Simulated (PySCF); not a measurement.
# SbS: bond curves at several levels of theory

What are the lowest state that PBE0 finds, the bond length, vibrational wavenumber and bond energy of SbS, and how much do these hang on the method?

The runs use PySCF 2.14.0; Sb x2c-TZVPPall, S x2c-TZVPPall, spin-free X2C with a Gaussian nucleus.

**1. Set-up**

Settings of the job:

| Quantity | Value |
| --- | --- |
| atoms | Sb, S |
| charge | 0 |
| basis | Sb x2c-TZVPPall, S x2c-TZVPPall |
| Hamiltonian | spin-free X2C with a Gaussian nucleus |
| basis functions | 102 |
| electrons treated | 67 |
| masses in u | 120.9038, 31.9721 |
| levels | PBE0, PBE, r²SCAN, LDA, B3LYP, M06-L, BLYP, ωB97M-V, HF, MP2, SCS-MP2, CCSD, CCSD(T) |
| grid | 80 radial by 434 angular points |
| occupations | held fixed by the projection of orbital angular momentum |
| dissociation limit | Sb + S, each in its ground configuration |
| starting distance in angstrom | 2.350 |
| values of 2S to try | 1, 3, 5 |

Run with:

```console
OMP_NUM_THREADS=2 python dia.py task.json out
```

After the search, every level is run at each distance in turn; below they are sorted by level.

**2. Search for the lowest state**

At the starting distance of 2.350 Å the search finds these solutions (others can lie among them):

| 2Ms+1 | unpaired | term | E (eV) | ⟨S²⟩ | ⟨Lz²⟩ | μ (D) |
| --- | --- | --- | --- | --- | --- | --- |
| 2 | π ↑ | ²Π | 0.00 | 0.79 | 1.01 | -2.84 |
| 4 | π ↑↑↑ | ⁴Π | 1.29 | 3.76 | 1.01 | -0.93 |
| 2 | π ↑↑↓ | not assigned | 1.62 | 1.76 | 3.04 | -0.93 |
| 4 | σ ↑, π ↑↑ | ⁴Σ⁻ | 2.33 | 3.76 | 0.00 | -2.25 |
| 2 | σ ↓, π ↑↑ | not assigned | 2.73 | 1.77 | 0.00 | -2.23 |
| 2 | π ↑ | not assigned | 2.77 | 0.75 | 3.02 | -0.99 |

6 of 14 solutions are listed, lowest first.

A term symbol stands only where ⟨S²⟩ and ⟨Lz²⟩ are near those of a pure state. A positive dipole means Sb(−)S(+).

The most promising solutions are followed along the bond (rough minima from three points):

| 2Ms+1 | unpaired | R at minimum (Å) | energy at minimum (eV) |
| --- | --- | --- | --- |
| 2 | π ↑ | 2.21 | 0.00 |
| 4 | π ↑↑↑ | not bracketed | ≤ 1.47 |
| 2 | π ↑↑↓ | not bracketed | ≤ 1.80 |
| 6 | σ ↑, π ↑↑↑↑ | not bracketed | ≤ 5.17 |

The search made 16 SCF attempts at the starting distance; with the short scans it took 49 s of wall time (2 threads of Arm Neoverse V2, shared host).

**3. The PBE0 curve of the state that the search chose**

State followed: ²Π (doublet), unpaired electrons π ↑. The scan is laid around 2.211 Å.

The SCF at the reference distance, 2.211 Å, printed:

```text
******** <class 'pyscf.dft.uks_symm.SymAdaptedUKS'> ********
method = SymAdaptedUKS
initial guess = minao
damping factor = 0
level_shift factor = 0
DIIS = <class 'pyscf.scf.diis.CDIIS'>
diis_start_cycle = 1
diis_space = 10
diis_damp = 0
SCF conv_tol = 1e-09
SCF conv_tol_grad = None
SCF max_cycles = 60
direct_scf = False
max_memory 4200 MB (current use 909 MB)
number electrons alpha = 34  beta = 33
XC library pyscf.dft.libxc version 7.0.0
    S. Lehtola, C. Steigemann, M. J.T. Oliveira, and M. A.L. Marques.,  SoftwareX 7, 1–5 (2018)
XC functionals = PBE0
    C. Adamo and V. Barone.,  J. Chem. Phys. 110, 6158 (1999)
    M. Ernzerhof and G. E. Scuseria.,  J. Chem. Phys. 110, 5029 (1999)
small_rho_cutoff = 0
Overwritten attributes  get_jk get_occ get_hcore get_k get_j  of <class 'pyscf.dft.uks_symm.SymAdaptedUKS'>
<class 'pyscf.dft.uks_symm.SymAdaptedUKS'> does not have attributes  refdm
Set gradient conv threshold to 3.16228e-05
init E= -6879.54936414041
cycle= 1 E= -6879.56078207492  delta_E= -0.0114  |g|= 0.0161  |ddm|= 0.0491
cycle= 2 E= -6879.56039937371  delta_E= 0.000383  |g|= 0.0299  |ddm|= 0.0443
cycle= 3 E= -6879.5608779596  delta_E= -0.000479  |g|= 0.00828  |ddm|= 0.0355
cycle= 4 E= -6879.56092069283  delta_E= -4.27e-05  |g|= 0.00087  |ddm|= 0.00922
cycle= 5 E= -6879.56092134184  delta_E= -6.49e-07  |g|= 0.000202  |ddm|= 0.00114
cycle= 6 E= -6879.56092152932  delta_E= -1.87e-07  |g|= 0.00015  |ddm|= 0.000753
cycle= 7 E= -6879.56092172681  delta_E= -1.97e-07  |g|= 0.000101  |ddm|= 0.00103
cycle= 8 E= -6879.56092189765  delta_E= -1.71e-07  |g|= 3.65e-05  |ddm|= 0.00172
cycle= 9 E= -6879.56092191248  delta_E= -1.48e-08  |g|= 1.78e-05  |ddm|= 0.000547
cycle= 10 E= -6879.56092191339  delta_E= -9.05e-10  |g|= 3.68e-06  |ddm|= 0.000107
Extra cycle  E= -6879.5609219134  delta_E= -1.18e-11  |g|= 4.43e-06  |ddm|= 1.09e-05
converged SCF energy = -6879.5609219134  <S^2> = 0.75848185  2S+1 = 2.0084639
```

Points of the scan, energies from the lowest:

| R (Å) | E (eV) | μ (D) | Mulliken charge of Sb (e) | Mayer bond order | ⟨S²⟩ | HOMO (eV) | LUMO (eV) |
| --- | --- | --- | --- | --- | --- | --- | --- |
| 1.9015 | 1.7536 | -1.28 | 0.40 | 2.21 | 0.75 | -4.79 | -2.96 |
| 1.9899 | 0.7657 | -1.61 | 0.40 | 2.20 | 0.76 | -4.99 | -3.18 |
| 2.0783 | 0.2309 | -1.94 | 0.41 | 2.19 | 0.76 | -5.19 | -3.38 |
| 2.1447 | 0.0463 | -2.18 | 0.40 | 2.19 | 0.76 | -5.33 | -3.53 |
| 2.2110 | 0.0000 | -2.41 | 0.40 | 2.19 | 0.76 | -5.47 | -3.68 |
| 2.2773 | 0.0578 | -2.63 | 0.39 | 2.19 | 0.76 | -5.60 | -3.81 |
| 2.3658 | 0.2493 | -2.87 | 0.38 | 2.15 | 0.81 | -5.75 | -3.98 |
| 2.4763 | 0.5806 | -2.91 | 0.34 | 1.93 | 1.05 | -5.92 | -4.03 |
| 2.6090 | 1.0018 | -2.87 | 0.29 | 1.61 | 1.32 | -6.07 | -3.97 |
| 2.7859 | 1.5376 | -2.94 | 0.26 | 1.30 | 1.56 | -6.23 | -3.83 |

Fit: Re = 2.204 Å, ωe = 514 cm⁻¹, ωexe = 2.02 cm⁻¹, αe = 0.000496 cm⁻¹, Be = 0.1373 cm⁻¹, De = 3.53 eV, μ = -2.39 D.

Orbitals nearest the gap at 2.211 Å:

| spin | orbital | ε (eV) | filled | made of |
| --- | --- | --- | --- | --- |
| β | σ | -19.59 | yes | S s 76 %, Sb s 15 % |
| α | σ | -14.38 | yes | Sb s 69 %, S s 19 %, S p 10 % |
| β | σ | -13.69 | yes | Sb s 68 %, S s 18 %, S p 12 % |
| α | σ | -8.73 | yes | S p 55 %, Sb p 33 %, Sb s 9 % |
| β | σ | -8.51 | yes | S p 54 %, Sb p 32 %, Sb s 12 % |
| α | π | -8.42 | yes | S p 65 %, Sb p 33 % |
| α | π | -8.09 | yes | S p 64 %, Sb p 32 % |
| β | π | -8.08 | yes | S p 70 %, Sb p 26 % |
| β | π | -7.56 | yes | S p 73 %, Sb p 24 % |
| α | π | -5.47 | yes | Sb p 66 %, S p 31 % |
| α | π | -3.68 | no | Sb p 67 %, S p 31 % |
| β | π | -3.40 | no | Sb p 73 %, S p 25 % |
| β | π | -2.69 | no | Sb p 75 %, S p 23 % |
| α | σ | 0.01 | no | Sb p 70 %, S p 26 % |

Polarisability there: 80.9 bohr³ along the bond, 37.9 across it. Without diffuse functions these come out too small, above all across the bond.

**4. Fields at the reference distance**

The fields below are evaluated on a grid from the run's orbitals.

Frontier orbitals at PBE0 (alpha spin), with the share of their density that lies nearest to each atom:

| orbital | energy (eV) | lies on |
| --- | --- | --- |
| HOMO-1 | -8.09 | S2 68 %; Sb1 32 % |
| HOMO | -5.47 | Sb1 68 %; S2 32 % |
| LUMO | -3.68 | Sb1 69 %; S2 31 % |

ELF in a plane through or near 2 of the atoms.

Ten even steps from ' ' (0.00) to '@' (0.93):
```
        ..--++******==--..                              
      ::==##%%%%%%%%**++::..        ......              
    ::**##@@@@@@@@@@##**--..  ..::::------::..          
  ..==##%%@@@@@@@@@@%%##==::..::==++******++--..        
  ::++%%%%@@@@@@@@@@%%##++::::--****######**==::..      
  ::**%%%%@@@@@@@@%%####++----**##%%@@@@%%%%**--::      
  --**%%%%@@@@##++==----====++##%%@@@@@@@@@@##==--..    
  ::++##%%%%##----====--::==##%%##****@@@@@@%%++==..    
  ::++##%%##==--########----####..::::::%%@@%%**==..    
  ::++######====##++==##==--##==--%%@@::++@@%%**==..    
  ::++######====##++==##==--##==--%%@@::++@@%%**==..    
  ::++##%%##==--########----####....::::%%@@%%**==..    
  ::++##%%%%##----====--::==##%%##****%%@@@@%%++==..    
  --**%%%%@@@@##++------====++##%%@@@@@@@@@@##==--..    
  ::**%%%%@@@@@@@@%%####++----**##%%@@@@%%%%**--::      
  ::++%%%%@@@@@@@@@@%%##++::::--****######**==::..      
  ..==##%%@@@@@@@@@@%%##==::..::==++******++--..        
    ::**##@@@@@@@@@@##**--......::::------::..          
      ::==##%%%%%%%%**++::..        ......              
        ..--++******==--..                              
```
The map spans 7.4 Å across and 5.2 Å up, centred on the molecule. Atoms in the plane (x, y in Å): Sb1 (-1.1, 0.0), S2 (1.1, 0.0).

On the surface of density 0.002 e/bohr³ the electrostatic potential runs from -0.80 V near S2 to 1.83 V near Sb1.

The spin density lies nearest to Sb1 74 %; S2 26 %.

**5. Higher solutions at PBE0**

State 2: ⁴Π (quartet), unpaired electrons π ↑↑↑, an excited solution.

The SCF at the reference distance, 2.211 Å, printed:

```text
******** <class 'pyscf.dft.uks_symm.SymAdaptedUKS'> ********
method = SymAdaptedUKS
initial guess = minao
damping factor = 0
level_shift factor = 0
DIIS = <class 'pyscf.scf.diis.CDIIS'>
diis_start_cycle = 1
diis_space = 10
diis_damp = 0
SCF conv_tol = 1e-09
SCF conv_tol_grad = None
SCF max_cycles = 60
direct_scf = False
max_memory 4200 MB (current use 986 MB)
number electrons alpha = 35  beta = 32
XC library pyscf.dft.libxc version 7.0.0
    S. Lehtola, C. Steigemann, M. J.T. Oliveira, and M. A.L. Marques.,  SoftwareX 7, 1–5 (2018)
XC functionals = PBE0
    C. Adamo and V. Barone.,  J. Chem. Phys. 110, 6158 (1999)
    M. Ernzerhof and G. E. Scuseria.,  J. Chem. Phys. 110, 5029 (1999)
small_rho_cutoff = 0
Set gradient conv threshold to 3.16228e-05
init E= -6879.48516961862
cycle= 1 E= -6879.49103847159  delta_E= -0.00587  |g|= 0.0098  |ddm|= 0.0453
cycle= 2 E= -6879.49103344869  delta_E= 5.02e-06  |g|= 0.0112  |ddm|= 0.0228
cycle= 3 E= -6879.49107989365  delta_E= -4.64e-05  |g|= 0.00108  |ddm|= 0.0111
cycle= 4 E= -6879.49108026334  delta_E= -3.7e-07  |g|= 0.000366  |ddm|= 0.00134
cycle= 5 E= -6879.49108036905  delta_E= -1.06e-07  |g|= 0.000139  |ddm|= 0.00066
cycle= 6 E= -6879.49108038328  delta_E= -1.42e-08  |g|= 4.5e-05  |ddm|= 0.000222
cycle= 7 E= -6879.49108038571  delta_E= -2.43e-09  |g|= 1.03e-05  |ddm|= 0.000111
cycle= 8 E= -6879.49108038585  delta_E= -1.42e-10  |g|= 2.79e-06  |ddm|= 2.32e-05
Extra cycle  E= -6879.49108038585  delta_E= -2.73e-12  |g|= 2.51e-06  |ddm|= 6.72e-06
converged SCF energy = -6879.49108038585  <S^2> = 3.7599063  2S+1 = 4.0049501
```

Re = 2.454 Å, ωe = 350 cm⁻¹, ωexe = 1.07 cm⁻¹, αe = 0.000474 cm⁻¹, Be = 0.1107 cm⁻¹, μ = -1.31 D. Its minimum lies 1.43 eV above that of the lowest state.

State 3: Ms = 0.5 determinant of mixed spin (⟨S²⟩ = 1.76), unpaired electrons π ↑↑↓, an excited solution.

Log of the SCF at 2.211 Å:

```text
******** <class 'pyscf.dft.uks_symm.SymAdaptedUKS'> ********
method = SymAdaptedUKS
initial guess = minao
damping factor = 0
level_shift factor = 0
DIIS = <class 'pyscf.scf.diis.CDIIS'>
diis_start_cycle = 1
diis_space = 10
diis_damp = 0
SCF conv_tol = 1e-09
SCF conv_tol_grad = None
SCF max_cycles = 60
direct_scf = False
max_memory 4200 MB (current use 986 MB)
number electrons alpha = 34  beta = 33
XC library pyscf.dft.libxc version 7.0.0
    S. Lehtola, C. Steigemann, M. J.T. Oliveira, and M. A.L. Marques.,  SoftwareX 7, 1–5 (2018)
XC functionals = PBE0
    C. Adamo and V. Barone.,  J. Chem. Phys. 110, 6158 (1999)
    M. Ernzerhof and G. E. Scuseria.,  J. Chem. Phys. 110, 5029 (1999)
small_rho_cutoff = 0
Set gradient conv threshold to 3.16228e-05
init E= -6879.47309075965
cycle= 1 E= -6879.47910619296  delta_E= -0.00602  |g|= 0.0098  |ddm|= 0.0453
cycle= 2 E= -6879.47910060795  delta_E= 5.59e-06  |g|= 0.0113  |ddm|= 0.0228
cycle= 3 E= -6879.47914774095  delta_E= -4.71e-05  |g|= 0.00109  |ddm|= 0.0111
cycle= 4 E= -6879.47914811688  delta_E= -3.76e-07  |g|= 0.000371  |ddm|= 0.00135
cycle= 5 E= -6879.47914822285  delta_E= -1.06e-07  |g|= 0.000139  |ddm|= 0.000657
cycle= 6 E= -6879.47914823636  delta_E= -1.35e-08  |g|= 4.46e-05  |ddm|= 0.000213
cycle= 7 E= -6879.47914823856  delta_E= -2.19e-09  |g|= 1.01e-05  |ddm|= 0.000101
cycle= 8 E= -6879.47914823868  delta_E= -1.22e-10  |g|= 2.63e-06  |ddm|= 2.16e-05
Extra cycle  E= -6879.47914823869  delta_E= -9.09e-12  |g|= 2.38e-06  |ddm|= 6.09e-06
converged SCF energy = -6879.47914823869  <S^2> = 1.7649275  2S+1 = 2.8389629
```

Re = 2.454 Å, ωe = 349 cm⁻¹; the determinant mixes terms (⟨S²⟩ = 1.76, ⟨Lz²⟩ = 3.04), so these belong to no real state. Its minimum lies 1.76 eV above that of the lowest state.

State 4: ⁶Σ⁺ (sextet), unpaired electrons σ ↑, π ↑↑↑↑, an excited solution.

The SCF at the reference distance, 2.211 Å, printed:

```text
******** <class 'pyscf.dft.uks_symm.SymAdaptedUKS'> ********
method = SymAdaptedUKS
initial guess = minao
damping factor = 0
level_shift factor = 0
DIIS = <class 'pyscf.scf.diis.CDIIS'>
diis_start_cycle = 1
diis_space = 10
diis_damp = 0
SCF conv_tol = 1e-09
SCF conv_tol_grad = None
SCF max_cycles = 60
direct_scf = False
max_memory 4200 MB (current use 987 MB)
number electrons alpha = 36  beta = 31
XC library pyscf.dft.libxc version 7.0.0
    S. Lehtola, C. Steigemann, M. J.T. Oliveira, and M. A.L. Marques.,  SoftwareX 7, 1–5 (2018)
XC functionals = PBE0
    C. Adamo and V. Barone.,  J. Chem. Phys. 110, 6158 (1999)
    M. Ernzerhof and G. E. Scuseria.,  J. Chem. Phys. 110, 5029 (1999)
small_rho_cutoff = 0
Set gradient conv threshold to 3.16228e-05
init E= -6879.27723950524
cycle= 1 E= -6879.27408410908  delta_E= 0.00316  |g|= 0.0178  |ddm|= 0.32
cycle= 2 E= -6879.2741336104  delta_E= -4.95e-05  |g|= 0.0185  |ddm|= 0.17
cycle= 3 E= -6879.27424735482  delta_E= -0.000114  |g|= 0.0012  |ddm|= 0.0314
cycle= 4 E= -6879.27424829358  delta_E= -9.39e-07  |g|= 0.000382  |ddm|= 0.00402
cycle= 5 E= -6879.27424837639  delta_E= -8.28e-08  |g|= 0.000143  |ddm|= 0.00336
cycle= 6 E= -6879.27424839218  delta_E= -1.58e-08  |g|= 6.16e-05  |ddm|= 0.00127
cycle= 7 E= -6879.27424839411  delta_E= -1.92e-09  |g|= 1.12e-05  |ddm|= 0.000486
cycle= 8 E= -6879.2742483942  delta_E= -9.91e-11  |g|= 2e-06  |ddm|= 0.000102
Extra cycle  E= -6879.2742483942  delta_E= 2.73e-12  |g|= 1.2e-06  |ddm|= 8.2e-06
converged SCF energy = -6879.2742483942  <S^2> = 8.7548615  2S+1 = 6.0016203
```

No constants are quoted: no minimum is bracketed among the points kept.

Energy (eV) from the lowest point of the lowest state:

| R (Å) | lowest | state 2 | state 3 | state 4 |
| --- | --- | --- | --- | --- |
| 1.901 | 1.754 | 5.343 | 5.665 | 13.721 |
| 1.990 | 0.766 | 3.826 | 4.149 | 11.496 |
| 2.078 | 0.231 | 2.799 | 3.123 | 9.749 |
| 2.145 | 0.046 | 2.270 | 2.594 | 8.686 |
| 2.211 | 0.000 | 1.900 | 2.225 | 7.801 |
| 2.277 | 0.058 | 1.657 | 1.981 | 7.061 |
| 2.366 | 0.249 | 1.480 | 1.805 | 6.261 |
| 2.476 | 0.581 | 1.433 | 1.758 | 5.500 |
| 2.609 | 1.002 | 1.542 | 1.866 | 4.846 |
| 2.786 | 1.538 | 1.844 | 2.165 | 4.279 |

**6. PBE (GGA)**

The SCF at the reference distance, 2.211 Å, printed:

```text
******** <class 'pyscf.dft.uks_symm.SymAdaptedUKS'> ********
method = SymAdaptedUKS
initial guess = minao
damping factor = 0
level_shift factor = 0
DIIS = <class 'pyscf.scf.diis.CDIIS'>
diis_start_cycle = 1
diis_space = 10
diis_damp = 0
SCF conv_tol = 1e-09
SCF conv_tol_grad = None
SCF max_cycles = 60
direct_scf = False
max_memory 4200 MB (current use 988 MB)
number electrons alpha = 34  beta = 33
XC library pyscf.dft.libxc version 7.0.0
    S. Lehtola, C. Steigemann, M. J.T. Oliveira, and M. A.L. Marques.,  SoftwareX 7, 1–5 (2018)
XC functionals = PBE
    J. P. Perdew, K. Burke, and M. Ernzerhof.,  Phys. Rev. Lett. 77, 3865 (1996)
    J. P. Perdew, K. Burke, and M. Ernzerhof.,  Phys. Rev. Lett. 78, 1396 (1997)
    J. P. Perdew, K. Burke, and M. Ernzerhof.,  Phys. Rev. Lett. 77, 3865 (1996)
    J. P. Perdew, K. Burke, and M. Ernzerhof.,  Phys. Rev. Lett. 78, 1396 (1997)
small_rho_cutoff = 0
Set gradient conv threshold to 3.16228e-05
init E= -6879.4524414959
cycle= 1 E= -6879.45338567032  delta_E= -0.000944  |g|= 0.0426  |ddm|= 0.129
cycle= 2 E= -6879.43001164496  delta_E= 0.0234  |g|= 0.178  |ddm|= 0.252
cycle= 3 E= -6879.45476105188  delta_E= -0.0247  |g|= 0.00994  |ddm|= 0.193
cycle= 4 E= -6879.4548144333  delta_E= -5.34e-05  |g|= 0.00258  |ddm|= 0.0131
cycle= 5 E= -6879.45481684666  delta_E= -2.41e-06  |g|= 0.00137  |ddm|= 0.00299
cycle= 6 E= -6879.4548184711  delta_E= -1.62e-06  |g|= 0.000234  |ddm|= 0.0017
cycle= 7 E= -6879.45481860583  delta_E= -1.35e-07  |g|= 0.000172  |ddm|= 0.00105
cycle= 8 E= -6879.45481865248  delta_E= -4.66e-08  |g|= 5.32e-05  |ddm|= 0.000576
cycle= 9 E= -6879.45481865775  delta_E= -5.28e-09  |g|= 1.06e-05  |ddm|= 0.00025
cycle= 10 E= -6879.45481865784  delta_E= -8.37e-11  |g|= 1.44e-06  |ddm|= 1.62e-05
Extra cycle  E= -6879.45481865784  delta_E= -4.55e-12  |g|= 1.97e-06  |ddm|= 3.34e-06
converged SCF energy = -6879.45481865784  <S^2> = 0.75361309  2S+1 = 2.0036098
```

Re = 2.234 Å, ωe = 478 cm⁻¹, ωexe = 1.33 cm⁻¹, αe = 0.000497 cm⁻¹, Be = 0.1336 cm⁻¹, De = 3.99 eV, μ = -2.22 D. 30 s of CPU time for 12 points, integrals apart.

**7. r²SCAN**

The SCF at the reference distance, 2.211 Å, printed:

```text
******** <class 'pyscf.dft.uks_symm.SymAdaptedUKS'> ********
method = SymAdaptedUKS
initial guess = minao
damping factor = 0
level_shift factor = 0
DIIS = <class 'pyscf.scf.diis.CDIIS'>
diis_start_cycle = 1
diis_space = 10
diis_damp = 0
SCF conv_tol = 1e-09
SCF conv_tol_grad = None
SCF max_cycles = 60
direct_scf = False
max_memory 4200 MB (current use 988 MB)
number electrons alpha = 34  beta = 33
XC library pyscf.dft.libxc version 7.0.0
    S. Lehtola, C. Steigemann, M. J.T. Oliveira, and M. A.L. Marques.,  SoftwareX 7, 1–5 (2018)
XC functionals = R2SCAN
    J. W. Furness, A. D. Kaplan, J. Ning, J. P. Perdew, and J. Sun.,  J. Phys. Chem. Lett. 11, 8208-8215 (2020)
    J. W. Furness, A. D. Kaplan, J. Ning, J. P. Perdew, and J. Sun.,  J. Phys. Chem. Lett. 11, 9248-9248 (2020)
    J. W. Furness, A. D. Kaplan, J. Ning, J. P. Perdew, and J. Sun.,  J. Phys. Chem. Lett. 11, 8208-8215 (2020)
    J. W. Furness, A. D. Kaplan, J. Ning, J. P. Perdew, and J. Sun.,  J. Phys. Chem. Lett. 11, 9248-9248 (2020)
small_rho_cutoff = 0
Set gradient conv threshold to 3.16228e-05
init E= -6880.03155755645
cycle= 1 E= -6880.03219773868  delta_E= -0.00064  |g|= 0.0248  |ddm|= 0.084
cycle= 2 E= -6880.02693018433  delta_E= 0.00527  |g|= 0.0855  |ddm|= 0.123
cycle= 3 E= -6880.03261081596  delta_E= -0.00568  |g|= 0.00995  |ddm|= 0.0974
cycle= 4 E= -6880.03263086763  delta_E= -2.01e-05  |g|= 0.0022  |ddm|= 0.00975
cycle= 5 E= -6880.03263528208  delta_E= -4.41e-06  |g|= 0.00068  |ddm|= 0.00342
cycle= 6 E= -6880.03263688622  delta_E= -1.6e-06  |g|= 0.000429  |ddm|= 0.00269
cycle= 7 E= -6880.0326382645  delta_E= -1.38e-06  |g|= 0.00029  |ddm|= 0.00382
cycle= 8 E= -6880.03263882192  delta_E= -5.57e-07  |g|= 7.09e-05  |ddm|= 0.0036
cycle= 9 E= -6880.03263883696  delta_E= -1.5e-08  |g|= 1.29e-05  |ddm|= 0.000556
cycle= 10 E= -6880.0326388372  delta_E= -2.44e-10  |g|= 4.84e-06  |ddm|= 5.59e-05
Extra cycle  E= -6880.03263883714  delta_E= 5.64e-11  |g|= 9.58e-06  |ddm|= 1.45e-05
converged SCF energy = -6880.03263883714  <S^2> = 0.75634947  2S+1 = 2.0063394
```

Re = 2.216 Å, ωe = 500 cm⁻¹, ωexe = 1.80 cm⁻¹, αe = 0.000501 cm⁻¹, Be = 0.1358 cm⁻¹, De = 3.64 eV, μ = -2.27 D. 97 s of CPU time for 12 points, integrals apart.

**8. LDA**

The SCF at the reference distance, 2.211 Å, printed:

```text
******** <class 'pyscf.dft.uks_symm.SymAdaptedUKS'> ********
method = SymAdaptedUKS
initial guess = minao
damping factor = 0
level_shift factor = 0
DIIS = <class 'pyscf.scf.diis.CDIIS'>
diis_start_cycle = 1
diis_space = 10
diis_damp = 0
SCF conv_tol = 1e-09
SCF conv_tol_grad = None
SCF max_cycles = 60
direct_scf = False
max_memory 4200 MB (current use 989 MB)
number electrons alpha = 34  beta = 33
XC library pyscf.dft.libxc version 7.0.0
    S. Lehtola, C. Steigemann, M. J.T. Oliveira, and M. A.L. Marques.,  SoftwareX 7, 1–5 (2018)
XC functionals = LDA,VWN
    P. A. M. Dirac.,  Math. Proc. Cambridge Philos. Soc. 26, 376 (1930)
    F. Bloch.,  Z. Phys. 57, 545 (1929)
    S. H. Vosko, L. Wilk, and M. Nusair.,  Can. J. Phys. 58, 1200 (1980)
small_rho_cutoff = 0
Set gradient conv threshold to 3.16228e-05
init E= -6872.506399834
cycle= 1 E= -6872.50790183876  delta_E= -0.0015  |g|= 0.103  |ddm|= 0.248
cycle= 2 E= -6872.4098229891  delta_E= 0.0981  |g|= 0.367  |ddm|= 0.523
cycle= 3 E= -6872.51498649742  delta_E= -0.105  |g|= 0.0234  |ddm|= 0.419
cycle= 4 E= -6872.51501068747  delta_E= -2.42e-05  |g|= 0.0103  |ddm|= 0.022
cycle= 5 E= -6872.5150798561  delta_E= -6.92e-05  |g|= 0.00277  |ddm|= 0.00965
cycle= 6 E= -6872.51508512425  delta_E= -5.27e-06  |g|= 0.000675  |ddm|= 0.00405
cycle= 7 E= -6872.51508536388  delta_E= -2.4e-07  |g|= 0.000185  |ddm|= 0.000676
cycle= 8 E= -6872.5150853878  delta_E= -2.39e-08  |g|= 7.91e-05  |ddm|= 0.000356
cycle= 9 E= -6872.5150853951  delta_E= -7.3e-09  |g|= 3.12e-05  |ddm|= 0.000223
cycle= 10 E= -6872.51508539601  delta_E= -9.09e-10  |g|= 3.05e-06  |ddm|= 5.9e-05
Extra cycle  E= -6872.515085396  delta_E= 1.82e-12  |g|= 4.45e-06  |ddm|= 8.48e-06
converged SCF energy = -6872.515085396  <S^2> = 0.75146436  2S+1 = 2.0014638
```

Re = 2.209 Å, ωe = 494 cm⁻¹, ωexe = 1.30 cm⁻¹, αe = 0.000494 cm⁻¹, Be = 0.1366 cm⁻¹, De = 4.85 eV, μ = -2.04 D.

[end of part 1 of 2]
